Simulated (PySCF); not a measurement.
# C5H6F2: core binding energies at several levels of theory, part 3 of 4

PySCF 2.14.0. Atoms count from 0. The steps go on from the part before.

### 8 X-ray photoelectron lines: SCAN, X2C

The job: settings as JSON, then the geometry in Å.

```
{"job": {"kind": "xps", "basis": "pcX-1"}, "charge": 0, "multiplicity": 1}
C      2.045641    -0.289325    -1.293572
C      1.262302    -0.509056    -0.271602
C      0.473138    -0.728914     0.748369
C     -0.888271    -0.114836     0.926311
C     -1.348278     0.828739    -0.150976
F     -0.900984     0.533546     2.126863
F     -1.792073    -1.130080     1.049984
H      2.774024     0.528391    -1.283162
H      1.999038    -0.919176    -2.188113
H      0.781542    -1.401339     1.557667
H     -0.670736     1.689396    -0.216419
H     -2.357948     1.177189     0.103638
H     -1.373751     0.316752    -1.121234
```

With the program's defaults for keys left out, this is: delta-SCF UKS SCAN, pcX-1 on the ionised atom, pcseg-1 elsewhere, spin-free X2C.

Standard output:

```text
ground state, core basis on atom 0 (C), 138 functions
  cycle   1  E = -393.69693117  |g| = 7.09e-01
  cycle   2  E = -393.58863006  |g| = 1.08e+00
  cycle   3  E = -393.78975295  |g| = 1.51e-01
  cycle   4  E = -393.79478967  |g| = 4.24e-02
  cycle   5  E = -393.79508110  |g| = 2.82e-02
  cycle   6  E = -393.79529687  |g| = 3.87e-03
  cycle   7  E = -393.79530145  |g| = 1.72e-03
  cycle   8  E = -393.79530137  |g| = 3.41e-04
  E(ground) = -393.79748756 Eh
hole in C 1s of atom 0
  cycle   1  E = -382.52633547  |g| = 1.50e+00
  cycle   2  E = -381.08167224  |g| = 2.08e+00
  cycle   3  E = -382.74567978  |g| = 7.80e-01
  cycle   4  E = -383.01058203  |g| = 4.22e-01
  cycle   5  E = -383.09041185  |g| = 1.39e-01
  cycle   6  E = -383.09798232  |g| = 4.46e-02
  cycle   7  E = -383.09877985  |g| = 1.55e-02
  cycle   8  E = -383.09888671  |g| = 6.44e-03
  cycle   9  E = -383.09894287  |g| = 3.45e-03
  cycle  10  E = -383.09898076  |g| = 3.04e-03
  cycle  11  E = -383.09902027  |g| = 2.44e-03
  cycle  12  E = -383.09906477  |g| = 1.55e-03
  cycle  13  E = -383.09908341  |g| = 1.12e-03
  cycle  14  E = -383.09908513  |g| = 6.40e-04
  cycle  15  E = -383.09908503  |g| = 2.60e-04
  E(ion) = -383.10143480 Eh   <S^2> = 0.7923   hole on atom = 1.000   binding energy = 291.054 eV
ground state, core basis on atom 1 (C), 138 functions
  cycle   1  E = -393.79478259  |g| = 5.58e-02
  cycle   2  E = -393.79202078  |g| = 1.16e-01
  cycle   3  E = -393.79552672  |g| = 6.84e-03
  cycle   4  E = -393.79553552  |g| = 4.51e-03
  cycle   5  E = -393.79554237  |g| = 1.54e-03
  cycle   6  E = -393.79554345  |g| = 3.41e-04
  E(ground) = -393.79846591 Eh
hole in C 1s of atom 1
  cycle   1  E = -382.51223653  |g| = 1.51e+00
  cycle   2  E = -380.93940452  |g| = 2.26e+00
  cycle   3  E = -382.91205838  |g| = 6.40e-01
  cycle   4  E = -383.02099569  |g| = 4.03e-01
  cycle   5  E = -383.07778055  |g| = 1.83e-01
  cycle   6  E = -383.09395940  |g| = 6.58e-02
  cycle   7  E = -383.09624451  |g| = 2.06e-02
  cycle   8  E = -383.09661750  |g| = 9.67e-03
  cycle   9  E = -383.09690515  |g| = 6.77e-03
  cycle  10  E = -383.09711162  |g| = 4.41e-03
  cycle  11  E = -383.09715379  |g| = 2.52e-03
  cycle  12  E = -383.09716757  |g| = 1.76e-03
  cycle  13  E = -383.09717072  |g| = 1.02e-03
  cycle  14  E = -383.09717293  |g| = 4.51e-04
  E(ion) = -383.09943746 Eh   <S^2> = 0.8787   hole on atom = 1.000   binding energy = 291.135 eV
ground state, core basis on atom 2 (C), 138 functions
  cycle   1  E = -393.79514451  |g| = 5.62e-02
  cycle   2  E = -393.79249896  |g| = 1.14e-01
  cycle   3  E = -393.79588443  |g| = 7.04e-03
  cycle   4  E = -393.79589422  |g| = 4.49e-03
  cycle   5  E = -393.79589866  |g| = 1.81e-03
  cycle   6  E = -393.79589908  |g| = 3.86e-04
  E(ground) = -393.79853347 Eh
hole in C 1s of atom 2
  cycle   1  E = -382.52519574  |g| = 1.51e+00
  cycle   2  E = -381.44626413  |g| = 2.02e+00
  cycle   3  E = -382.89600796  |g| = 6.21e-01
  cycle   4  E = -383.01726890  |g| = 3.83e-01
  cycle   5  E = -383.09113528  |g| = 1.26e-01
  cycle   6  E = -383.09799183  |g| = 3.88e-02
  cycle   7  E = -383.09881715  |g| = 9.08e-03
  cycle   8  E = -383.09887891  |g| = 5.65e-03
  cycle   9  E = -383.09892133  |g| = 3.69e-03
  cycle  10  E = -383.09894789  |g| = 2.65e-03
  cycle  11  E = -383.09897906  |g| = 1.98e-03
  cycle  12  E = -383.09900837  |g| = 1.51e-03
  cycle  13  E = -383.09903083  |g| = 1.01e-03
  cycle  14  E = -383.09904147  |g| = 8.12e-04
  cycle  15  E = -383.09904106  |g| = 4.27e-04
  E(ion) = -383.10178014 Eh   <S^2> = 0.7966   hole on atom = 1.000   binding energy = 291.073 eV
ground state, core basis on atom 3 (C), 138 functions
  cycle   1  E = -393.79395515  |g| = 4.23e-02
  cycle   2  E = -393.79332656  |g| = 6.47e-02
  cycle   3  E = -393.79427697  |g| = 1.23e-02
  cycle   4  E = -393.79431001  |g| = 5.85e-03
  cycle   5  E = -393.79431837  |g| = 1.82e-03
  cycle   6  E = -393.79431962  |g| = 2.92e-04
  E(ground) = -393.79542054 Eh
hole in C 1s of atom 3
  cycle   1  E = -382.38119190  |g| = 1.51e+00
  cycle   2  E = -376.86997967  |g| = 3.39e+00
  cycle   3  E = -382.13271743  |g| = 1.28e+00
  cycle   4  E = -382.84358386  |g| = 5.03e-01
  cycle   5  E = -382.91707792  |g| = 2.11e-01
  cycle   6  E = -382.93270887  |g| = 6.22e-02
  cycle   7  E = -382.93443711  |g| = 2.10e-02
  cycle   8  E = -382.93464450  |g| = 8.23e-03
  cycle   9  E = -382.93468421  |g| = 4.68e-03
  cycle  10  E = -382.93469984  |g| = 2.49e-03
  cycle  11  E = -382.93470895  |g| = 1.38e-03
  cycle  12  E = -382.93471443  |g| = 1.01e-03
  cycle  13  E = -382.93471881  |g| = 7.84e-04
  cycle  14  E = -382.93472413  |g| = 5.73e-04
  cycle  15  E = -382.93472807  |g| = 5.58e-04
  cycle  16  E = -382.93472880  |g| = 3.12e-04
  E(ion) = -382.93827476 Eh   <S^2> = 0.7775   hole on atom = 1.000   binding energy = 295.438 eV
ground state, core basis on atom 4 (C), 138 functions
  cycle   1  E = -393.79377457  |g| = 4.35e-02
  cycle   2  E = -393.79347781  |g| = 5.61e-02
  cycle   3  E = -393.79414929  |g| = 7.84e-03
  cycle   4  E = -393.79415526  |g| = 6.40e-03
  cycle   5  E = -393.79416404  |g| = 1.17e-03
  cycle   6  E = -393.79416551  |g| = 2.39e-04
  E(ground) = -393.79637362 Eh
hole in C 1s of atom 4
  cycle   1  E = -382.54273903  |g| = 1.50e+00
  cycle   2  E = -381.95531001  |g| = 1.75e+00
  cycle   3  E = -383.03244690  |g| = 3.92e-01
  cycle   4  E = -383.06224454  |g| = 2.78e-01
  cycle   5  E = -383.08937067  |g| = 5.50e-02
  cycle   6  E = -383.09016756  |g| = 3.71e-02
  cycle   7  E = -383.09094902  |g| = 6.29e-03
  cycle   8  E = -383.09097178  |g| = 2.57e-03
  cycle   9  E = -383.09097705  |g| = 8.73e-04
  cycle  10  E = -383.09097855  |g| = 4.85e-04
  E(ion) = -383.09342039 Eh   <S^2> = 0.7668   hole on atom = 1.000   binding energy = 291.242 eV
ground state, core basis on atom 5 (F), 138 functions
  cycle   1  E = -393.79141412  |g| = 4.51e-02
  cycle   2  E = -393.79125147  |g| = 4.15e-02
  cycle   3  E = -393.79167858  |g| = 9.38e-03
  cycle   4  E = -393.79168952  |g| = 6.38e-03
  cycle   5  E = -393.79170043  |g| = 7.15e-04
  cycle   6  E = -393.79170085  |g| = 2.97e-04
  E(ground) = -393.79565350 Eh
hole in F 1s of atom 5
  cycle   1  E = -367.44465138  |g| = 2.57e+00
  cycle   2  E = -366.73563843  |g| = 2.38e+00
  cycle   3  E = -367.88807152  |g| = 8.96e-01
  cycle   4  E = -368.17750366  |g| = 5.31e-01
  cycle   5  E = -368.31277026  |g| = 1.50e-01
  cycle   6  E = -368.32231916  |g| = 7.48e-02
  cycle   7  E = -368.32488815  |g| = 3.19e-02
  cycle   8  E = -368.32542261  |g| = 4.70e-03
  cycle   9  E = -368.32542901  |g| = 2.82e-03
  cycle  10  E = -368.32543171  |g| = 9.29e-04
  cycle  11  E = -368.32543343  |g| = 2.47e-04
  E(ion) = -368.33586384 Eh   <S^2> = 0.7566   hole on atom = 1.000   binding energy = 692.796 eV
```

Wall time 42 s (1 thread of Arm Neoverse V1, shared host); peak memory 0.53 GiB.

Binding energies by hole, beside the orbital energy of the ground state; the difference holds orbital relaxation and, for a density functional, its self-interaction error:

```tsv
hole	stands for	environment	ΔSCF (eV)	−ε (eV)	⟨S²⟩
C1s on C0	C0	terminal carbon of a cumulated C=C=C unit	291.05	274.3	0.792
C1s on C1	C1	central carbon of an allene	291.14 (doubtful)	274.6	0.879
C1s on C2	C2	terminal carbon of a cumulated C=C=C unit	291.07	274.3	0.797
C1s on C3	C3	allylic fully substituted sp3 carbon bonded to 2 F	295.44	278.2	0.777
C1s on C4	C4	methyl carbon	291.24	273.8	0.767
F1s on F5	F5, F6	fluorine of a CF2 group	692.80	666.4	0.757
```

Each hole run stands for the others of its class of like atoms.

Doubtful: the ion did not converge, its hole moved, or its ⟨S²⟩ is well above 0.75.

### 9 Core holes by ΔSCF: SCAN, X2C

The job, as its differences from that of step 8:

```diff
@@ -1,2 +1,2 @@
-{"job": {"kind": "xps", "basis": "pcX-1"}, "charge": 0, "multiplicity": 1}
+{"job": {"kind": "xps", "basis": "def2-TZVP"}, "charge": 0, "multiplicity": 1}
 C      2.045641    -0.289325    -1.293572
```

Level: delta-SCF UKS SCAN, def2-TZVP on the ionised atom, pcseg-1 elsewhere, spin-free X2C.

Standard output:

```text
ground state, core basis on atom 0 (C), 145 functions
  cycle   1  E = -393.71361909  |g| = 7.14e-01
  cycle   2  E = -393.60344949  |g| = 1.09e+00
  cycle   3  E = -393.80834714  |g| = 1.54e-01
  cycle   4  E = -393.81364694  |g| = 4.26e-02
  cycle   5  E = -393.81395893  |g| = 2.79e-02
  cycle   6  E = -393.81416679  |g| = 3.62e-03
  cycle   7  E = -393.81416723  |g| = 1.66e-03
  cycle   8  E = -393.81417017  |g| = 2.76e-04
  E(ground) = -393.81679949 Eh
hole in C 1s of atom 0
  cycle   1  E = -382.54497621  |g| = 1.47e+00
  cycle   2  E = -381.08511430  |g| = 1.97e+00
  cycle   3  E = -382.71394752  |g| = 8.15e-01
  cycle   4  E = -383.02881714  |g| = 3.93e-01
  cycle   5  E = -383.09430241  |g| = 1.51e-01
  cycle   6  E = -383.10375220  |g| = 4.39e-02
  cycle   7  E = -383.10459759  |g| = 1.52e-02
  cycle   8  E = -383.10470024  |g| = 6.80e-03
  cycle   9  E = -383.10475827  |g| = 3.52e-03
  cycle  10  E = -383.10479164  |g| = 2.89e-03
  cycle  11  E = -383.10482489  |g| = 2.31e-03
  cycle  12  E = -383.10486075  |g| = 1.64e-03
  cycle  13  E = -383.10488497  |g| = 1.18e-03
  cycle  14  E = -383.10488708  |g| = 7.39e-04
  cycle  15  E = -383.10488754  |g| = 3.11e-04
  E(ion) = -383.10736090 Eh   <S^2> = 0.7908   hole on atom = 1.000   binding energy = 291.419 eV
ground state, core basis on atom 1 (C), 145 functions
  cycle   1  E = -393.81620937  |g| = 3.08e-02
  cycle   2  E = -393.81547391  |g| = 6.13e-02
  cycle   3  E = -393.81645366  |g| = 6.33e-03
  cycle   4  E = -393.81646443  |g| = 2.56e-03
  cycle   5  E = -393.81646495  |g| = 1.10e-03
  cycle   6  E = -393.81646520  |g| = 2.43e-04
  E(ground) = -393.82011976 Eh
hole in C 1s of atom 1
  cycle   1  E = -382.53295002  |g| = 1.47e+00
  cycle   2  E = -380.93869426  |g| = 2.15e+00
  cycle   3  E = -382.88158329  |g| = 6.89e-01
  cycle   4  E = -383.03217361  |g| = 3.83e-01
  cycle   5  E = -383.07999631  |g| = 2.02e-01
  cycle   6  E = -383.10022256  |g| = 7.18e-02
  cycle   7  E = -383.10296079  |g| = 2.14e-02
  cycle   8  E = -383.10340414  |g| = 1.08e-02
  cycle   9  E = -383.10377844  |g| = 8.01e-03
  cycle  10  E = -383.10403507  |g| = 5.48e-03
  cycle  11  E = -383.10410646  |g| = 2.91e-03
  cycle  12  E = -383.10412625  |g| = 2.00e-03
  cycle  13  E = -383.10412961  |g| = 1.13e-03
  cycle  14  E = -383.10413064  |g| = 5.48e-04
  cycle  15  E = -383.10413073  |g| = 2.80e-04
  E(ion) = -383.10665381 Eh   <S^2> = 0.8866   hole on atom = 1.000   binding energy = 291.528 eV
ground state, core basis on atom 2 (C), 145 functions
  cycle   1  E = -393.81623820  |g| = 3.44e-02
  cycle   2  E = -393.81527100  |g| = 7.00e-02
  cycle   3  E = -393.81653797  |g| = 5.19e-03
  cycle   4  E = -393.81654358  |g| = 2.23e-03
  cycle   5  E = -393.81654549  |g| = 7.31e-04
  cycle   6  E = -393.81654586  |g| = 3.91e-04
  E(ground) = -393.81971814 Eh
hole in C 1s of atom 2
  cycle   1  E = -382.54579847  |g| = 1.48e+00
  cycle   2  E = -381.48125944  |g| = 1.90e+00
  cycle   3  E = -382.86550627  |g| = 6.70e-01
  cycle   4  E = -383.03750007  |g| = 3.54e-01
  cycle   5  E = -383.09809233  |g| = 1.30e-01
  cycle   6  E = -383.10565523  |g| = 3.96e-02
  cycle   7  E = -383.10652779  |g| = 9.44e-03
  cycle   8  E = -383.10659557  |g| = 5.83e-03
  cycle   9  E = -383.10664271  |g| = 3.92e-03
  cycle  10  E = -383.10666965  |g| = 2.62e-03
  cycle  11  E = -383.10669847  |g| = 1.88e-03
  cycle  12  E = -383.10672172  |g| = 1.42e-03
  cycle  13  E = -383.10673914  |g| = 9.71e-04
  cycle  14  E = -383.10674820  |g| = 7.32e-04
  cycle  15  E = -383.10674876  |g| = 3.72e-04
  E(ion) = -383.10958260 Eh   <S^2> = 0.7946   hole on atom = 1.000   binding energy = 291.438 eV
ground state, core basis on atom 3 (C), 145 functions
  cycle   1  E = -393.82203054  |g| = 3.35e-02
  cycle   2  E = -393.82135305  |g| = 6.18e-02
  cycle   3  E = -393.82225147  |g| = 8.16e-03
  cycle   4  E = -393.82226596  |g| = 4.11e-03
  cycle   5  E = -393.82226968  |g| = 7.69e-04
  cycle   6  E = -393.82226795  |g| = 3.45e-04
  E(ground) = -393.82395893 Eh
hole in C 1s of atom 3
  cycle   1  E = -382.41040025  |g| = 1.48e+00
  cycle   2  E = -376.92848956  |g| = 3.24e+00
  cycle   3  E = -381.99398068  |g| = 1.40e+00
  cycle   4  E = -382.86851866  |g| = 4.81e-01
  cycle   5  E = -382.93161360  |g| = 2.29e-01
  cycle   6  E = -382.94988437  |g| = 5.55e-02
  cycle   7  E = -382.95127246  |g| = 1.91e-02
  cycle   8  E = -382.95143959  |g| = 8.05e-03
  cycle   9  E = -382.95147979  |g| = 4.21e-03
  cycle  10  E = -382.95149255  |g| = 2.41e-03
  cycle  11  E = -382.95150155  |g| = 1.37e-03
  cycle  12  E = -382.95150694  |g| = 9.77e-04
  cycle  13  E = -382.95151184  |g| = 7.49e-04
  cycle  14  E = -382.95151741  |g| = 5.42e-04
  cycle  15  E = -382.95151920  |g| = 5.04e-04
  cycle  16  E = -382.95151968  |g| = 2.00e-04
  E(ion) = -382.95507462 Eh   <S^2> = 0.7756   hole on atom = 1.000   binding energy = 295.757 eV
ground state, core basis on atom 4 (C), 145 functions
  cycle   1  E = -393.81307499  |g| = 2.43e-02
  cycle   2  E = -393.81302014  |g| = 2.71e-02
  cycle   3  E = -393.81318583  |g| = 7.03e-03
  cycle   4  E = -393.81319514  |g| = 4.40e-03
  cycle   5  E = -393.81319925  |g| = 4.07e-04
  E(ground) = -393.81592699 Eh
hole in C 1s of atom 4
  cycle   1  E = -382.56055486  |g| = 1.47e+00
  cycle   2  E = -381.99287282  |g| = 1.62e+00
  cycle   3  E = -383.02142031  |g| = 4.30e-01
  cycle   4  E = -383.06717153  |g| = 2.81e-01
  cycle   5  E = -383.09506556  |g| = 4.92e-02
  cycle   6  E = -383.09571877  |g| = 3.52e-02
  cycle   7  E = -383.09641934  |g| = 6.89e-03
  cycle   8  E = -383.09644590  |g| = 2.43e-03
  cycle   9  E = -383.09645158  |g| = 9.71e-04
  cycle  10  E = -383.09645206  |g| = 4.84e-04
  E(ion) = -383.09891346 Eh   <S^2> = 0.7657   hole on atom = 1.000   binding energy = 291.625 eV
ground state, core basis on atom 5 (F), 145 functions
  cycle   1  E = -393.85272220  |g| = 5.08e-02
  cycle   2  E = -393.85226513  |g| = 6.99e-02
  cycle   3  E = -393.85295425  |g| = 1.34e-02
  cycle   4  E = -393.85297930  |g| = 5.14e-03
  cycle   5  E = -393.85298523  |g| = 1.50e-03
  cycle   6  E = -393.85298525  |g| = 3.99e-04
  E(ground) = -393.85658635 Eh
hole in F 1s of atom 5
  cycle   1  E = -367.49566336  |g| = 2.46e+00
  cycle   2  E = -366.79120980  |g| = 2.17e+00
  cycle   3  E = -367.86060490  |g| = 9.61e-01
  cycle   4  E = -368.23409828  |g| = 5.05e-01
  cycle   5  E = -368.34974995  |g| = 1.65e-01
  cycle   6  E = -368.36200368  |g| = 7.67e-02
  cycle   7  E = -368.36465363  |g| = 3.21e-02
  cycle   8  E = -368.36519076  |g| = 5.08e-03
  cycle   9  E = -368.36519874  |g| = 3.34e-03
  cycle  10  E = -368.36520386  |g| = 9.40e-04
  cycle  11  E = -368.36520280  |g| = 2.55e-04
  E(ion) = -368.37583339 Eh   <S^2> = 0.7564   hole on atom = 1.000   binding energy = 693.367 eV
```

Wall time 48 s (1 thread of Arm Neoverse V1, shared host); peak memory 0.53 GiB.

Binding energies by hole, beside the orbital energy of the ground state; the difference holds orbital relaxation and, for a density functional, its self-interaction error:

```tsv
hole	stands for	environment	ΔSCF (eV)	−ε (eV)	⟨S²⟩
C1s on C0	C0	terminal carbon of a cumulated C=C=C unit	291.42	274.3	0.791
C1s on C1	C1	central carbon of an allene	291.53 (doubtful)	274.6	0.887
C1s on C2	C2	terminal carbon of a cumulated C=C=C unit	291.44	274.3	0.795
C1s on C3	C3	allylic fully substituted sp3 carbon bonded to 2 F	295.76	278.2	0.776
C1s on C4	C4	methyl carbon	291.62	273.8	0.766
F1s on F5	F5, F6	fluorine of a CF2 group	693.37	666.9	0.756
```

Each hole run stands for the others of its class of like atoms.

Doubtful: the ion did not converge, its hole moved, or its ⟨S²⟩ is well above 0.75.

(Part 3 of 4 ends here.)
